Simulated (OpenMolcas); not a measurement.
**A workflow on C2H8BN (SMILES BN(C)C)**

Aim: a series of 9 runs (HF/cc-pVDZ, CASSCF(2,2)/cc-pVDZ, CASPT2(2,2)/cc-pVDZ, CASPT2[IPEA 0](2,2)/cc-pVDZ, SC-NEVPT2(2,2)/cc-pVDZ, PC-NEVPT2(2,2)/cc-pVDZ, MC-PDFT[tPBE](2,2)/cc-pVDZ, MC-PDFT[ftPBE](2,2)/cc-pVDZ, and more) of C2H8BN. 

Program for the calculation: OpenMolcas 26.06.

## (1) The structure to begin with

C2H8BN: 12 atoms, total charge 0, spin state singlet. SMILES: `BN(C)C`. The C3–H8 distance was set to 1.415 Å, away from the relaxed value.

Bond lengths: B1–N2 1.385 Å, N2–C3 1.445 Å, N2–C4 1.445 Å, B1–H5 1.198 Å, B1–H6 1.198 Å, C3–H7 1.096 Å, C3–H9 1.096 Å, C4–H10 1.096 Å, C4–H11 1.088 Å, C4–H12 1.096 Å. Some angles: B1–N2–C3 123.4°, B1–N2–C4 123.4°, C3–N2–C4 113.1°, N2–B1–H5 118.9°, N2–B1–H6 118.9°, N2–C3–H7 110.9°, N2–C3–H9 110.9°, N2–C4–H10 110.9°, N2–C4–H11 109.9°, N2–C4–H12 110.9°. A long bond or contact: C3–H8 1.415 Å.

## (2) The energy at HF/cc-pVDZ (run 1)

Contents of step1.inp:

```
* C2H8BN Hartree-Fock

&GATEWAY
  BasLib=$CurrDir
  Coord
  12
  bohr
  B      0.07039041     2.62462361    -0.38790030
  N      0.27051241     0.01566772    -0.41586825
  C     -0.80568662    -1.59683558     1.50787295
  C      1.57669110    -1.37252509    -2.37173479
  H      1.02167854     3.81420620    -2.06181970
  H     -1.04832746     3.61937544     1.30964068
  H     -2.17195861    -2.91794312     0.68376338
  H     -2.04751826    -0.10884822     3.35010647
  H      0.66641003    -2.71971085     2.43742923
  H      0.29111042    -2.68531783    -3.32869210
  H      2.34562066    -0.06559050    -3.76143938
  H      3.12872317    -2.48859734    -1.57351447
  Basis=cc-pVDZ
  Group=NoSym

&SEWARD

&SCF
  PrOrbitals=1 2
```

The basis set cc-pVDZ is read from a file made from the Basis Set Exchange's data (not shown).

Run with:

```console
$ export MOLCAS_MEM=1860
$ pymolcas step1.inp > step1.log
```

Standard output:

```text
--- Start Module: gateway ---
[...]
--- Stop Module: gateway /rc=_RC_ALL_IS_WELL_ ---
--- Start Module: seward ---
[...]
      Basis functions           96
--- Stop Module: seward /rc=_RC_ALL_IS_WELL_ ---
[...]
--- Start Module: scf ---
[...]
       Convergence after  10 Iterations
[...]
::    Total SCF energy                               -159.5132364298
[...]
      Total spin, S                                     0.0000000000
[...]
      Total electronic charge=   32.000000
      Total            charge=   -0.000000
[...]
      Dipole Moment (debye):
      Origin of the operator (angstrom)=    0.1485   -0.0936   -0.2172
                   X=  3.1060E-01               Y= -1.8700E+00               Z= -2.9073E-01           Total=  1.9178E+00
      Quadrupole Moment (debye*angstrom):
[...]
--- Stop Module: scf /rc=_RC_ALL_IS_WELL_ ---
[...]
```

It took 12 s on 1 thread of Intel Xeon Platinum 8259CL at 2.50GHz (Skylake/Cascade Lake), shared host; peak memory 0.53 GiB.

## (3) The energy at CASSCF(2,2)/cc-pVDZ (run 2)

Contents of step2.input:

```
&GATEWAY
  BasLib
  $CurrDir
  Coord
  12
  bohr
  B      0.07039041     2.62462361    -0.38790030
  N      0.27051241     0.01566772    -0.41586825
  C     -0.80568662    -1.59683558     1.50787295
  C      1.57669110    -1.37252509    -2.37173479
  H      1.02167854     3.81420620    -2.06181970
  H     -1.04832746     3.61937544     1.30964068
  H     -2.17195861    -2.91794312     0.68376338
  H     -2.04751826    -0.10884822     3.35010647
  H      0.66641003    -2.71971085     2.43742923
  H      0.29111042    -2.68531783    -3.32869210
  H      2.34562066    -0.06559050    -3.76143938
  H      3.12872317    -2.48859734    -1.57351447
  Basis
  cc-pVDZ
  Group
  NoSym

&SEWARD

&RASSCF
  FileOrb
  $CurrDir/step1.ScfOrb
  Spin
  1
  Nactel
  2 0 0
  Inactive
  15
  Ras2
  2
  OrbListing
  NoCore
  OrbAppear
  Compact
```

The basis set cc-pVDZ is read from a file made from the Basis Set Exchange's data (not shown).

Run with:

```console
$ export MOLCAS_MEM=1860
$ pymolcas step2.input > step2.log
```

Standard output:

```text
--- Start Module: gateway ---
[...]
--- Stop Module: gateway /rc=_RC_ALL_IS_WELL_ ---
--- Start Module: seward ---
[...]
      Basis functions           96
--- Stop Module: seward /rc=_RC_ALL_IS_WELL_ ---
[...]
--- Start Module: rasscf ---
[...]
      Number of active orbitals                  2
[...]
      Spin quantum number                      0.0
[...]
      Active orbitals                            2
[...]
      Number of CSFs                             3
[...]
      Number of root(s) required                 1
[...]
      Convergence after 12 iterations
[...]
      printout of CI-coefficients larger than  0.05 for root  1
      energy=    -159.529121
      conf/sym  11     Coeff  Weight
             1  20   0.99258 0.98521
             3  02  -0.12163 0.01479
      Natural orbitals and occupation numbers for root  1
      sym 1:   1.970413   0.029587
      ************************************************************************************************************************
      *                                                    Final results                                                     *
[...]
::    RASSCF root number  1 Total energy:   -159.52912127
[...]
      Total electronic charge=   32.000000
      Total            charge=   -0.000000
[...]
      Dipole Moment (debye):
      Origin of the operator (angstrom)=    0.1485   -0.0936   -0.2172
                   X=  3.2976E-01               Y= -2.2279E+00               Z= -2.8114E-01           Total=  2.2697E+00
      Quadrupole Moment (debye*angstrom):
[...]
--- Stop Module: rasscf /rc=_RC_ALL_IS_WELL_ ---
[...]
```

Run time: 14 s. Hardware: 1 thread of Intel Xeon Platinum 8259CL at 2.50GHz (Skylake/Cascade Lake), shared host; peak memory 0.53 GiB.

Runs 3 to 6 aren't shown in full; the table further down has their settings and results.

## (4) The energy at MC-PDFT[tPBE](2,2)/cc-pVDZ (run 7)

Contents of step7.inp:

```
&GATEWAY
  BASLIB = $CurrDir
  COORD
  12
  bohr
  B      0.07039041     2.62462361    -0.38790030
  N      0.27051241     0.01566772    -0.41586825
  C     -0.80568662    -1.59683558     1.50787295
  C      1.57669110    -1.37252509    -2.37173479
  H      1.02167854     3.81420620    -2.06181970
  H     -1.04832746     3.61937544     1.30964068
  H     -2.17195861    -2.91794312     0.68376338
  H     -2.04751826    -0.10884822     3.35010647
  H      0.66641003    -2.71971085     2.43742923
  H      0.29111042    -2.68531783    -3.32869210
  H      2.34562066    -0.06559050    -3.76143938
  H      3.12872317    -2.48859734    -1.57351447
  BASIS = cc-pVDZ
  GROUP = NoSym

&SEWARD

&RASSCF
  FILEORB = $CurrDir/step2.RasOrb
  SPIN = 1
  NACTEL = 2 0 0
  INACTIVE = 15
  RAS2 = 2
  ORBLISTING = NoCore
  ORBAPPEAR = Compact

&MCPDFT
  KSDFT = T:PBE
```

The basis set cc-pVDZ is read from a file made from the Basis Set Exchange's data (not shown).

Run with:

```console
$ export MOLCAS_MEM=1860
$ pymolcas step7.inp > step7.log
```

Standard output:

```text
--- Start Module: gateway ---
[...]
--- Stop Module: gateway /rc=_RC_ALL_IS_WELL_ ---
[...]
      Basis functions           96
[...]
--- Start Module: rasscf ---
[...]
      Number of active orbitals                  2
[...]
      Spin quantum number                      0.0
[...]
      Active orbitals                            2
[...]
      Number of CSFs                             3
[...]
      Number of root(s) required                 1
[...]
      Convergence after  4 iterations
[...]
      printout of CI-coefficients larger than  0.05 for root  1
      energy=    -159.529121
      conf/sym  11     Coeff  Weight
             1  20   0.99258 0.98521
             3  02  -0.12162 0.01479
      Natural orbitals and occupation numbers for root  1
      sym 1:   1.970417   0.029583
      ************************************************************************************************************************
      *                                                    Final results                                                     *
[...]
::    RASSCF root number  1 Total energy:   -159.52912127
[...]
      Total electronic charge=   32.000000
      Total            charge=   -0.000000
[...]
      Dipole Moment (debye):
      Origin of the operator (angstrom)=    0.1485   -0.0936   -0.2172
                   X=  3.2976E-01               Y= -2.2278E+00               Z= -2.8117E-01           Total=  2.2695E+00
      Quadrupole Moment (debye*angstrom):
[...]
--- Stop Module: rasscf /rc=_RC_ALL_IS_WELL_ ---
[...]
--- Start Module: mcpdft ---
[...]
 ###    WARNING: Deprecation warning: KSDF should be replaced                ###
 ###    with FUNC keyword                                                    ###
 ###############################################################################
[...]
::    MCPDFT root number  1 Total energy:   -160.35198406
--- Stop Module: mcpdft /rc=_RC_ALL_IS_WELL_ ---
[...]
```

Run time: 16 s. Hardware: 1 thread of Intel Xeon Platinum 8259CL at 2.50GHz (Skylake/Cascade Lake), shared host; peak memory 0.53 GiB.

Run 8 isn't shown in full; the table further down has it.

## (5) The energy at MRCI(2,2)/cc-pVDZ (run 9)

Contents of step9.inp:

```
>>> EXPORT MOLCAS_PRINT=2
&GATEWAY
BasLib
$CurrDir
Coord
12
bohr
B      0.07039041     2.62462361    -0.38790030
N      0.27051241     0.01566772    -0.41586825
C     -0.80568662    -1.59683558     1.50787295
C      1.57669110    -1.37252509    -2.37173479
H      1.02167854     3.81420620    -2.06181970
H     -1.04832746     3.61937544     1.30964068
H     -2.17195861    -2.91794312     0.68376338
H     -2.04751826    -0.10884822     3.35010647
H      0.66641003    -2.71971085     2.43742923
H      0.29111042    -2.68531783    -3.32869210
H      2.34562066    -0.06559050    -3.76143938
H      3.12872317    -2.48859734    -1.57351447
Basis
cc-pVDZ
Group
NoSym
&SEWARD
&RASSCF
FileOrb
$CurrDir/step2.RasOrb
Spin
1
Nactel
2 0 0
Inactive
15
Ras2
2
OrbListing
NoCore
OrbAppear
Compact
&MOTRA
LumOrb
Frozen
4
&GUGA
Electrons
24
Spin
1
Inactive
11
Active
2
CIAll
1
&MRCI
SDCI
```

The basis set cc-pVDZ is read from a file made from the Basis Set Exchange's data (not shown).

Run with:

```console
$ export MOLCAS_MEM=1860
$ pymolcas step9.inp > step9.log
```

Standard output:

```text
--- Start Module: gateway ---
[...]
--- Stop Module: gateway /rc=_RC_ALL_IS_WELL_ ---
[...]
      Basis functions           96
[...]
      Number of active orbitals                  2
[...]
      Spin quantum number                      0.0
[...]
      Active orbitals                            2
[...]
      Number of CSFs                             3
[...]
      Number of root(s) required                 1
[...]
      Convergence after  4 iterations
[...]
      printout of CI-coefficients larger than  0.05 for root  1
      energy=    -159.529121
      conf/sym  11     Coeff  Weight
             1  20   0.99258 0.98521
             3  02  -0.12162 0.01479
      Natural orbitals and occupation numbers for root  1
      sym 1:   1.970417   0.029583
      ************************************************************************************************************************
      *                                                    Final results                                                     *
[...]
::    RASSCF root number  1 Total energy:   -159.52912127
[...]
      Dipole Moment (debye):
      Origin of the operator (angstrom)=    0.1485   -0.0936   -0.2172
                   X=  3.2976E-01               Y= -2.2278E+00               Z= -2.8117E-01           Total=  2.2695E+00
      Quadrupole Moment (debye*angstrom):
[...]
      *** WARNING: Default frozen orbitals is overwritten by user input.
      *** Default values:   4
[...]
--- Start Module: guga ---
[...]
--- Stop Module: guga /rc=_RC_ALL_IS_WELL_ ---
--- Start Module: mrci ---
[...]
       (But an ACPF correction will be computed)
       USE THE DEFAULT ACPF G-VALUE GFAC=   8.3333333333333329E-002
[...]
                      CI ENERGY:  -160.04021775
[...]
                ACPF CORRECTION:    -0.07718075
[...]
      Total electronic charge=   32.000000
      Total            charge=    0.000000
[...]
     ACPF CORRECTION:     -0.07718075
[...]
  CI State   1     Total energy:   -160.04021775     QDav:     -0.08536915     QACPF:     -0.07718075
[...]
--- Stop Module: mrci /rc=_RC_ALL_IS_WELL_ ---
[...]
```

It took 98 s on 1 thread of Intel Xeon Platinum 8259CL at 2.50GHz (Skylake/Cascade Lake), shared host; peak memory 0.53 GiB.

## (6) Overview of the runs

```tsv
run	level	active rule	inactive	energy (Eh)	dipole moment (D) of the reference	wall time
1	HF/cc-pVDZ	–	–	-159.513236	1.92	12 s
2	CASSCF(2,2)/cc-pVDZ	frontier window	15	-159.529121	2.27	14 s
3	CASPT2(2,2)/cc-pVDZ	frontier window	15	-160.066028	2.27	14 s
4	CASPT2[IPEA 0](2,2)/cc-pVDZ	frontier window	15	-160.068263	2.27	12 s
5	SC-NEVPT2(2,2)/cc-pVDZ	frontier window	15	-160.070660	2.27	12 s
6	PC-NEVPT2(2,2)/cc-pVDZ	frontier window	15	-160.070838	2.27	15 s
7	MC-PDFT[tPBE](2,2)/cc-pVDZ	frontier window	15	-160.351984	2.27	16 s
8	MC-PDFT[ftPBE](2,2)/cc-pVDZ	frontier window	15	-160.421062	2.27	18 s
9	MRCI(2,2)/cc-pVDZ	frontier window	15	-160.040218	2.27	98 s
```

## (7) What came out

| quantity | value |
| --- | --- |
| run 9, MRCI(2,2)/cc-pVDZ: total energy | -160.04022 Eh |
| run 9, MRCI(2,2)/cc-pVDZ: dipole moment (CASSCF density) | 2.27 D |

**Reading.** Below the HF energy at the same shape and in the same basis (cc-pVDZ): CASSCF(2,2) -15.9 mEh; CASPT2(2,2) -552.8 mEh; CASPT2[IPEA 0](2,2) -555.0 mEh; SC-NEVPT2(2,2) -557.4 mEh; PC-NEVPT2(2,2) -557.6 mEh; MRCI(2,2) -527.0 mEh. Active-space methods hold only the correlation inside their space unless a perturbation or CI step follows. All runs together took 3.5 min, the longest 98 s.
